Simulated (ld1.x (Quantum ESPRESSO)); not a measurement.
**Dysprosium: generating and testing a PAW potential**

Do these settings give a usable potential? It is generated, then checked for transferability, scattering, ghosts and hardness.

The numbers are computed with ld1.x (Quantum ESPRESSO) 7.5 (PBE, scalar-relativistic, spin-unpolarised reference atom).

### Step 1. Settings

The settings as typed:

```
element                 : dysprosium (Dy, Z = 66)
type                    : PAW
frozen core             : [Kr] 4d10
valence charge          : 20
reference configuration : 4f10 5s2 5p6 5d0 6s2 6p0
partial waves           : 5s (bound): rcut 1.70, rcutus 1.80 bohr; 6s (bound): rcut 1.70, rcutus 1.80 bohr; 5p (bound): rcut 2.20, rcutus 2.75 bohr; 6p (bound, empty): rcut 2.20, rcutus 2.75 bohr; 5d (bound, empty): rcut 3.20, rcutus 3.50 bohr; 5d channel at 2.35 Ry: rcut 3.20, rcutus 3.50 bohr; 4f (bound): rcut 1.15, rcutus 1.25 bohr; 4f channel at 4.5 Ry: rcut 1.15, rcutus 1.25 bohr
local potential         : all-electron potential smoothed inside 1.55 bohr (lloc = -2)
core correction         : Bessel-smoothed model core inside 0.85 bohr
augmentation charge     : BESSEL, radius 1.30 bohr
```

The outer shells as boxes (Hund's rule for the drawing; the calculation is spin-unpolarised):

```
[Kr] core
4d [↑↓][↑↓][↑↓][↑↓][↑↓]
4f [↑↓][↑↓][↑↓][↑ ][↑ ][↑ ][↑ ]
5s [↑↓]
5p [↑↓][↑↓][↑↓]
5d [  ][  ][  ][  ][  ]
6s [↑↓]
6p [  ][  ][  ]
```

### Step 2. Generation

Input file Dy.in:

```
 &input
   title='Dy', zed=66., rel=1, dft='PBE', iswitch=3,
   config='[Xe] 4f10 5d0 6s2 6p0',
   nld=4, rlderiv=3.80, eminld=-6.0, emaxld=5.0, deld=0.02
 /
 &inputp
   pseudotype=3, lpaw=.true., tm=.true., lloc=-2, rcloc=1.55,
   nlcc=.true., new_core_ps=.true., rcore=0.85,
   which_augfun='BESSEL', rmatch_augfun=1.30,
   file_pseudopw='Dy.UPF', file_wfcaegen='ae.wfc', file_wfcncgen='nc.wfc', file_beta='beta', file_chi='chi', file_wfcusgen='us.wfc'
 /
8
5S  1  0   2.00   0.00  1.70  1.80  0.0
6S  2  0   2.00   0.00  1.70  1.80  0.0
5P  2  1   6.00   0.00  2.20  2.75  0.0
6P  3  1   0.00   0.00  2.20  2.75  0.0
5D  3  2   0.00   0.00  3.20  3.50  0.0
5D  3  2   0.00   2.35  3.20  3.50  0.0
4F  4  3  10.00   0.00  1.15  1.25  0.0
4F  4  3   0.00   4.50  1.15  1.25  0.0
 &test
   configts(1)='4f10 5s2 5p6 5d0 6s2 6p0'
 /
```

Command:

```bash
ld1.x < Dy.in > Dy.out
```

Output in Dy.out (without the banner and most projector matrices):

```text
     Program LD1 v.7.5
     --------------------------- All-electron run ----------------------------

     Dy
     scalar relativistic calculation

     atomic number is 66.00
     dft =PBE   lsd =0 sic =0 latt =0  beta=0.20 tr2=1.0E-14
     Exchange-correlation= PBE
                           (   1   4   3   4   0   0   0)
     mesh =1265 r(mesh) = 100.51885 a.u. xmin = -7.00 dx = 0.01250
     1 Ry =  13.60569312 eV, c = 137.03599908

     n l     nl                  e(Ry)          e(Ha)          e(eV)
     1 0     1S 1( 2.00)     -3944.1473     -1972.0737    -53662.8578
     2 0     2S 1( 2.00)      -656.7874      -328.3937     -8936.0482
     2 1     2P 1( 6.00)      -582.7096      -291.3548     -7928.1676
     3 0     3S 1( 2.00)      -146.1942       -73.0971     -1989.0740
     3 1     3P 1( 6.00)      -123.4577       -61.7288     -1679.7271
     4 0     4S 1( 2.00)       -28.9153       -14.4576      -393.4120
     4 1     4P 1( 6.00)       -21.4321       -10.7160      -291.5981
     3 2     3D 1(10.00)       -94.2416       -47.1208     -1282.2229
     5 0     5S 1( 2.00)        -3.5954        -1.7977       -48.9178
     5 1     5P 1( 6.00)        -1.8631        -0.9315       -25.3485
     4 2     4D 1(10.00)       -11.2462        -5.6231      -153.0128
     4 3     4F 1(10.00)        -0.2284        -0.1142        -3.1081
     5 2     5D 1( 0.00)        -0.0860        -0.0430        -1.1706
     6 0     6S 1( 2.00)        -0.2753        -0.1377        -3.7460
     6 1     6P 1( 0.00)        -0.0852        -0.0426        -1.1592

     final scf error:  4.4E-15 reached in  29 iterations

     Etot =  -24314.518395 Ry,  -12157.259197 Ha, -330815.875712 eV

     Ekin =   26234.785417 Ry,   13117.392708 Ha,  356942.439527 eV
     Encl =  -59505.737388 Ry,  -29752.868694 Ha, -809616.801953 eV
     Eh   =    9482.429443 Ry,    4741.214722 Ha,  129015.025066 eV
     Exc  =    -525.995867 Ry,    -262.997934 Ha,   -7156.538353 eV

     normalization and overlap integrals

     s(1S/1S) =  1.000000  <r> =   0.0211  <r2> =    0.0006  r(max) =   0.0134
     s(2S/2S) =  1.000000  <r> =   0.0898  <r2> =    0.0095  r(max) =   0.0760
     s(2P/2P) =  1.000000  <r> =   0.0795  <r2> =    0.0077  r(max) =   0.0614
     s(3S/3S) =  1.000000  <r> =   0.2345  <r2> =    0.0628  r(max) =   0.2145
     s(3P/3P) =  1.000000  <r> =   0.2334  <r2> =    0.0631  r(max) =   0.2118
     s(4S/4S) =  1.000000  <r> =   0.5299  <r2> =    0.3169  r(max) =   0.4955
     s(4P/4P) =  1.000000  <r> =   0.5616  <r2> =    0.3588  r(max) =   0.5145
     s(3D/3D) =  1.000000  <r> =   0.2121  <r2> =    0.0528  r(max) =   0.1734
     s(5S/5S) =  1.000000  <r> =   1.3013  <r2> =    1.9082  r(max) =   1.1593
     s(5P/5P) =  1.000000  <r> =   1.5468  <r2> =    2.7304  r(max) =   1.3302
     s(4D/4D) =  1.000000  <r> =   0.6098  <r2> =    0.4317  r(max) =   0.5341
     s(4F/4F) =  1.000000  <r> =   0.8818  <r2> =    1.0934  r(max) =   0.5408
     s(5D/5D) =  1.000000  <r> =   3.5232  <r2> =   16.1394  r(max) =   2.1124
     s(6S/6S) =  1.000000  <r> =   4.1141  <r2> =   19.3101  r(max) =   3.4828
     s(6P/6P) =  1.000000  <r> =   5.9474  <r2> =   40.9488  r(max) =   4.8203

     ------------------------ End of All-electron run ------------------------

     --------------------- Generating PAW atomic setup --------------------

      Generating local potential from pseudized AE potential:
      Matching radius rcloc =   1.5500
      Enforcing V''(0)=0 (lloc=-2)

      Local pseudo, rcloc= 1.545 Estimated cut-off energy=    13.27 Ry

      Computing core charge for nlcc:

       r > 0.86 : true rho core
      Core charge pseudized with two Bessel functions
      Integrated core pseudo-charge :  23.83
      Wfc-us  5S rcutus= 1.796  Estimated cut-off energy=    16.36 Ry
      Wfc-us  6S rcutus= 1.796  Estimated cut-off energy=    30.57 Ry
      Wfc-us  5P rcutus= 2.747  Estimated cut-off energy=    11.50 Ry
      Wfc-us  6P rcutus= 2.747  Estimated cut-off energy=    21.55 Ry
      Wfc-us  5D rcutus= 3.527  Estimated cut-off energy=     9.14 Ry
      Wfc-us  5D rcutus= 3.527  Estimated cut-off energy=    10.04 Ry
      Wfc-us  4F rcutus= 1.265  Estimated cut-off energy=    98.92 Ry
      Wfc-us  4F rcutus= 1.265  Estimated cut-off energy=    85.22 Ry

     Required augmentation: BESSEL   radius:    1.300000
     Suggested rho cutoff for augmentation:  89.58 Ry

     Estimated PAW energy = -777.124641 Ryd

     The PAW screened D coefficients
     6.86049     1.95430     0.00000     0.00000     0.00000     0.00000
     0.00000     0.00000
     1.95430     0.56042     0.00000     0.00000     0.00000     0.00000
     0.00000     0.00000
     0.00000     0.00000    -0.39212     0.72766     0.00000     0.00000
     0.00000     0.00000
     0.00000     0.00000     0.72766     0.42094     0.00000     0.00000
     0.00000     0.00000
     0.00000     0.00000     0.00000     0.00000    -0.04732     0.05728
     0.00000     0.00000
     0.00000     0.00000     0.00000     0.00000     0.05728     0.33181
     0.00000     0.00000
     0.00000     0.00000     0.00000     0.00000     0.00000     0.00000
    -4.09744    -0.09698
     0.00000     0.00000     0.00000     0.00000     0.00000     0.00000
    -0.09698     0.93960

     The PAW descreened D coefficients (US)
    -0.67325    -0.24237     0.00000     0.00000     0.00000     0.00000
     0.00000     0.00000
    -0.24237    -0.09970     0.00000     0.00000     0.00000     0.00000
     0.00000     0.00000
     0.00000     0.00000     5.68140    -1.88214     0.00000     0.00000
     0.00000     0.00000
     0.00000     0.00000    -1.88214    -2.15243     0.00000     0.00000
     0.00000     0.00000
     0.00000     0.00000     0.00000     0.00000     3.65411     3.63442
     0.00000     0.00000
     0.00000     0.00000     0.00000     0.00000     3.63442     1.68303
     0.00000     0.00000
     0.00000     0.00000     0.00000     0.00000     0.00000     0.00000
     0.34772     2.59990
     0.00000     0.00000     0.00000     0.00000     0.00000     0.00000
     2.59990     2.58879

     ------------------- End of pseudopotential generation -------------------

     [... the all-electron block is printed once more ...]


     Computing logarithmic derivative in   3.77770
     Computing logarithmic derivative in   3.77770
     Computing the partial wave expansion
     R is outside the sphere for l=    0 j= 0.00
     R is outside the sphere for l=    0 j= 0.00
     R is outside the sphere for l=    1 j= 0.00
     R is outside the sphere for l=    1 j= 0.00
     R is outside the sphere for l=    2 j= 0.00
     R is outside the sphere for l=    2 j= 0.00
     R is outside the sphere for l=    3 j= 0.00
     R is outside the sphere for l=    3 j= 0.00

     ---------------------- Testing the pseudopotential ----------------------

     Dy
     scalar relativistic calculation

     atomic number is 66.00   valence charge is 20.00
     dft = SLA  PW   PBX  PBC   lsd =0 sic =0 latt =0  beta=0.20 tr2=1.0E-14
     mesh =1265 r(mesh) = 100.51885 xmin = -7.00 dx = 0.01250

     n l     nl             e AE (Ry)        e PS (Ry)    De AE-PS (Ry)
     4 3     4F   1(10.00)       -0.22844       -0.22855        0.00011
     1 0     5S   1( 2.00)       -3.59539       -3.59550        0.00010
     2 1     5P   1( 6.00)       -1.86308       -1.86317        0.00008
     3 2     5D   1( 0.00)       -0.08603       -0.08609        0.00005
     2 0     6S   1( 2.00)       -0.27532       -0.27537        0.00004
     3 1     6P   1( 0.00)       -0.08520       -0.08524        0.00004

     eps = 2.8E-15  iter = 16

     Etot =  -24314.518395 Ry,  -12157.259197 Ha, -330815.875712 eV
     Etotps =  -777.124655 Ry,    -388.562327 Ha,  -10573.319567 eV

     Ekin =     561.980559 Ry,     280.990280 Ha,    7646.135032 eV
     Encl =   -1096.588523 Ry,    -548.294261 Ha,  -14919.846921 eV
     Ehrt =     283.479137 Ry,     141.739569 Ha,    3856.930149 eV
     Ecxc =    -525.995829 Ry,    -262.997914 Ha,   -7156.537827 eV
     (Ecc =     -86.283144 Ry,     -43.141572 Ha,   -1173.941977 eV)

     ---------------------- End of pseudopotential test ----------------------
```

Run time: 3 s. Hardware: 1 thread of AMD EPYC 9R45, shared host. (Generation and the later configuration tests together.)

All-electron and pseudo partial waves u(r) = r·R(r), from the program's wave files:

```tsv
r (bohr)	6s AE	6s PS
0.175	-0.1029	-0.1406
0.350	0.1202	-0.2589
0.525	0.0929	-0.3377
0.700	-0.0926	-0.3683
0.875	-0.2189	-0.3513
1.050	-0.2453	-0.2944
1.225	-0.1968	-0.2092
1.400	-0.1064	-0.1075
1.575	0.0007	0.0010
1.750	0.1083	0.1083
1.925	0.2073	0.2073
2.100	0.2936	0.2936
2.275	0.3657	0.3657
2.450	0.4239	0.4239
2.625	0.4692	0.4692
2.800	0.5030	0.5030
2.975	0.5270	0.5270
3.150	0.5424	0.5424
3.325	0.5505	0.5505
3.500	0.5524	0.5524
3.675	0.5489	0.5489
3.850	0.5410	0.5410
4.025	0.5292	0.5292
4.200	0.5144	0.5144
4.375	0.4971	0.4971
4.550	0.4780	0.4780
```

### Step 3. Configuration tests

Input file Dy.test.in:

```
 &input
   title='Dy', zed=66., rel=1, dft='PBE', iswitch=2,
   config='[Xe] 4f10 5d0 6s2 6p0'
 /
 &test
   file_pseudo='Dy.UPF', nconf=8,
   configts(1)='4f10 5s2 5p6 5d0 6s2 6p0',
   configts(2)='4f10 5s2 5p6 5d0 6s1 6p0',
   configts(3)='4f10 5s2 5p6 5d0 6s0 6p0',
   configts(4)='4f9 5s2 5p6 5d0 6s0 6p0',
   configts(5)='4f11 5s2 5p6 5d0 6s0 6p0',
   configts(6)='4f8 5s2 5p6 5d0 6s0 6p0',
   configts(7)='4f10 5s2 5p6 5d1 6s1 6p0',
   configts(8)='4f10 5s2 5p5 5d0 6s2 6p0'
 /
```

Command:

```bash
ld1.x < Dy.test.in > Dy.test.out
```

Dy.test.out, the pseudopotential blocks:

```text
     ---------------------- Testing the pseudopotential ----------------------

     Dy
     scalar relativistic calculation

     atomic number is 66.00   valence charge is 20.00
     dft =SLA  PW   PBX  PBC   lsd =0 sic =0 latt =0  beta=0.20 tr2=1.0E-14
     mesh =1265 r(mesh) = 100.51885 xmin = -7.00 dx = 0.01250

     n l     nl             e AE (Ry)        e PS (Ry)    De AE-PS (Ry)
     4 3     4F   1(10.00)       -0.22844       -0.22855        0.00011
     1 0     5S   1( 2.00)       -3.59539       -3.59550        0.00010
     2 1     5P   1( 6.00)       -1.86308       -1.86317        0.00008
     3 2     5D   1( 0.00)       -0.08603       -0.08609        0.00005
     2 0     6S   1( 2.00)       -0.27532       -0.27537        0.00004
     3 1     6P   1( 0.00)       -0.08520       -0.08524        0.00004

     eps = 2.8E-15  iter = 16

     Etot =  -24314.518395 Ry,  -12157.259197 Ha, -330815.875713 eV
     Etotps =  -777.124654 Ry,    -388.562327 Ha,  -10573.319567 eV

     Ekin =     561.980559 Ry,     280.990280 Ha,    7646.135032 eV
     Encl =   -1096.588523 Ry,    -548.294261 Ha,  -14919.846922 eV
     Ehrt =     283.479137 Ry,     141.739569 Ha,    3856.930149 eV
     Ecxc =    -525.995829 Ry,    -262.997914 Ha,   -7156.537827 eV
     (Ecc =     -86.283144 Ry,     -43.141572 Ha,   -1173.941977 eV)

     ---------------------- End of pseudopotential test ----------------------

     ---------------------- Testing the pseudopotential ----------------------

     Dy
     scalar relativistic calculation

     atomic number is 66.00   valence charge is 20.00
     dft =SLA  PW   PBX  PBC   lsd =0 sic =0 latt =0  beta=0.20 tr2=1.0E-14
     mesh =1265 r(mesh) = 100.51885 xmin = -7.00 dx = 0.01250

     n l     nl             e AE (Ry)        e PS (Ry)    De AE-PS (Ry)
     4 3     4F   1(10.00)       -0.70108       -0.70072       -0.00036
     1 0     5S   1( 2.00)       -4.07295       -4.07318        0.00023
     2 1     5P   1( 6.00)       -2.33947       -2.33959        0.00012
     3 2     5D   1( 0.00)       -0.50446       -0.50468        0.00022
     2 0     6S   1( 1.00)       -0.65008       -0.65008       -0.00000
     3 1     6P   1( 0.00)       -0.39881       -0.39896        0.00016

     eps = 9.2E-15  iter = 18

     Etot =  -24314.060091 Ry,  -12157.030046 Ha, -330809.640178 eV
     Etotps =  -776.666146 Ry,    -388.333073 Ha,  -10567.081247 eV
     dEtot_ae =       0.458303 Ry
     dEtot_ps =       0.458508 Ry,   Delta E=      -0.000205 Ry

     Ekin =     561.652037 Ry,     280.826018 Ha,    7641.665257 eV
     Encl =   -1086.893680 Ry,    -543.446840 Ha,  -14787.941872 eV
     Ehrt =     274.293559 Ry,     137.146780 Ha,    3731.953995 eV
     Ecxc =    -525.718062 Ry,    -262.859031 Ha,   -7152.758627 eV
     (Ecc =     -86.283144 Ry,     -43.141572 Ha,   -1173.941977 eV)

     ---------------------- End of pseudopotential test ----------------------

     ---------------------- Testing the pseudopotential ----------------------

     Dy
     scalar relativistic calculation

     atomic number is 66.00   valence charge is 20.00
     dft =SLA  PW   PBX  PBC   lsd =0 sic =0 latt =0  beta=0.20 tr2=1.0E-14
     mesh =1265 r(mesh) = 100.51885 xmin = -7.00 dx = 0.01250

     n l     nl             e AE (Ry)        e PS (Ry)    De AE-PS (Ry)
     4 3     4F   1(10.00)       -1.25505       -1.25165       -0.00340
     1 0     5S   1( 2.00)       -4.63290       -4.63255       -0.00034
     2 1     5P   1( 6.00)       -2.89505       -2.89409       -0.00096
     3 2     5D   1( 0.00)       -0.99648       -0.99609       -0.00039
     2 0     6S   1( 0.00)       -1.06688       -1.06701        0.00013
     3 1     6P   1( 0.00)       -0.74504       -0.74677        0.00174

     eps = 5.2E-15  iter = 15

     Etot =  -24313.202567 Ry,  -12156.601283 Ha, -330797.972961 eV
     Etotps =  -775.808289 Ry,    -387.904145 Ha,  -10555.409503 eV
     dEtot_ae =       1.315828 Ry
     dEtot_ps =       1.316365 Ry,   Delta E=      -0.000537 Ry

     Ekin =     561.192863 Ry,     280.596431 Ha,    7635.417874 eV
     Encl =   -1075.604851 Ry,    -537.802425 Ha,  -14634.349521 eV
     Ehrt =     264.043529 Ry,     132.021764 Ha,    3592.495225 eV
     Ecxc =    -525.439830 Ry,    -262.719915 Ha,   -7148.973080 eV
     (Ecc =     -86.283144 Ry,     -43.141572 Ha,   -1173.941977 eV)

     ---------------------- End of pseudopotential test ----------------------
```

5 tests gave no usable energy difference (4f9 5s2 5p6 5d0 6s0 6p0; 4f11 5s2 5p6 5d0 6s0 6p0; 4f8 5s2 5p6 5d0 6s0 6p0; 4f10 5s2 5p6 5d1 6s1 6p0; others); the test run stopped with "negative rho".

Excitation and ionisation energies from 4f10 5s2 5p6 5d0 6s2 6p0, with the error of the potential.

```csv
valence configuration,charge,ΔE all-electron (eV),error AE − PS (meV)
4f10 5s2 5p6 5d0 6s1 6p0,+1,6.236,-2.8
4f10 5s2 5p6 5d0 6s0 6p0,+2,17.903,-7.3
```

### Step 4. Logarithmic derivatives

Taken from the files of the generation run. The phase is arctan(r·u′/u) with u = r·R, unwrapped, with energies in Ry. A pole is an energy at which the radial function vanishes at the test radius. The pseudo phase is shifted by a multiple of π to meet the all-electron one at the reference energy. Levels narrower than the energy grid can be missing from the poles. Left out: p, where the overlap operator is not positive , so their phases aren't trusted. The last column is the largest difference on the grid between −1 and +1 Ry.

| channel | radius (bohr) | reference (Ry) | poles AE | poles PS | window around the reference with phases within 0.05 rad (Ry) | largest difference near zero (rad) |
| --- | --- | --- | --- | --- | --- | --- |
| s | 3.78 | -0.28 | -3.59, 0.69, 4.98 | -3.59, 0.69, 4.71 | below 2.3 | 0.000 |
| d | 3.78 | -0.09 | 0.24, 3.12 | 0.23, 3.10 | below 4.4 | 0.006 |
| f | 3.78 | -0.23 | -0.23, 2.15 | -0.23, 2.15 | the whole range | 0.000 |

Phases (rad) along the scan:

```tsv
E (Ry)	d AE	d PS	s AE	s PS
-6.00	1.462	1.462	1.458	1.458
-5.48	1.457	1.457	1.452	1.452
-4.96	1.451	1.451	1.445	1.445
-4.44	1.444	1.444	1.436	1.436
-3.92	1.436	1.436	1.425	1.425
-3.40	1.426	1.426	-1.724	-1.724
-2.88	1.413	1.413	-1.743	-1.743
-2.36	1.396	1.395	-1.767	-1.767
-1.84	1.371	1.371	-1.804	-1.804
-1.32	1.332	1.331	-1.873	-1.873
-0.80	1.248	1.247	-2.062	-2.062
-0.28	0.785	0.783	-3.417	-3.417
0.24	-1.574	-1.576	-4.543	-4.543
0.76	-1.858	-1.864	-4.728	-4.728
1.28	-2.579	-2.609	-4.832	-4.833
1.80	-4.288	-4.292	-4.965	-4.970
2.32	-4.576	-4.576	-5.399	-5.446
2.84	-4.676	-4.677	-7.210	-7.281
3.36	-4.740	-4.743	-7.638	-7.660
3.88	-4.800	-4.811	-7.753	-7.768
4.40	-4.889	-4.934	-7.810	-7.827
4.92	-5.139	-5.636	-7.850	-7.872
```

### Step 5. Plane-wave convergence, by spherical Bessel functions

This step uses the generator's waves and projectors in a separate script. Basis: spherical Bessel functions vanishing at 20 bohr, q² up to the cutoff; potential fixed at the reference.

No cutoffs are read. The overlap operator is not positive in p (lowest eigenvalue -0.222), so the test is not defined there. The ghost test is not conclusive.

### Step 6. Results

| quantity | value |
| --- | --- |
| cutoffs | not determined |
| bound ghosts | not determined |
| largest test error (AE − PS) | -7.3 meV, for 4f10 5s2 5p6 5d0 6s0 6p0 (5 tests unsolved) |
| largest phase difference near zero energy, channels read | 0.006 rad |
| lowest eigenvalue of the overlap (Bessel basis) | -0.222 (p) |

What this shows: The overlap operator is not positive definite in p, so a plane-wave run would break down once the basis is large enough. By total energies transferability is good where solved: the largest error is 7.3 meV on 17.9 eV, for 4f10 5s2 5p6 5d0 6s0 6p0. The test run broke off, so later configurations gave nothing; the verdict rests on few tests. No cutoffs are read. Ghosts could not be judged. Near zero energy the phases of the channels with partial waves that could be evaluated agree within 0.006 rad. These are tests on the free atom; a crystal test is still owed.
